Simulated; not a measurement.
# Pd: alloying with Rh

Method: DFT PBE, scalar-relativistic, plane waves, PAW.

### 1 The structure to begin with

Symmetry: P6_3/mmc, No. 194, hexagonal system. The conventional cell has a = 2.777 Å, b = 2.777 Å, c = 4.621 Å, α = 90.00°, β = 90.00°, γ = 120.00°. Pd (site symmetry -6m2) has 12 Pd at 2.78 to 2.81 Å as nearest neighbours.

Structure file:

```xyz
2
Lattice="2.7767 0.0000 0.0000 -1.3883 2.4047 0.0000 0.0000 0.0000 4.6209" Properties=species:S:1:pos:R:3 pbc="T T T"
Pd    1.3883    0.8016    3.4656
Pd    0.0000    1.6031    1.1552
```

It goes back to a database entry, which need not be the stable form.

It is the result of an earlier relaxation at this level (volume 15.43 Å³/atom; gap on the mesh: none (metal), site moments up to 0.4 μB).

(A quick probe on a coarse mesh, which set the mesh and smearing, is not shown.)

### 3 A loose first relaxation (Rh, the other end member)

Input file input.yaml:

```yaml
crystal:
  lattice:
    - [2.8172439177, 0.0, 0.0]
    - [-1.4086219589, 2.4398048014, 0.0]
    - [0.0, 0.0, 4.6883656313]
  atoms:
    - { symbol: Rh, position: [0.6666666667, 0.3333333333, 0.75] }
    - { symbol: Rh, position: [0.3333333333, 0.6666666667, 0.25] }
basis:
  ecutwfc: 420
kpoints:
  mp_grid: { grid: [9, 9, 4] }
hamiltonian:
  xc: pbe
scf:
  occupations: { method: gaussian, width: 0.1 }
output:
  forces: true
  stress: true
  eigenvalues: true
relax:
  adjacent_minimum: "off"
  f_tol: 0.05
  max_steps: 60
  cell: { stress_tol: 0.5 }
```

Run with:

```bash
$ dft run input.yaml --threads 1 --pin off --max-ram 2560MiB --backend cpu --events-out ev --progress --plain --runs-dir out
```

What time and memory should one allow on 1 thread of Intel Xeon 6975P-C (Granite Rapids), shared host?

About 3.4 s, with a peak of 0.34 GiB.
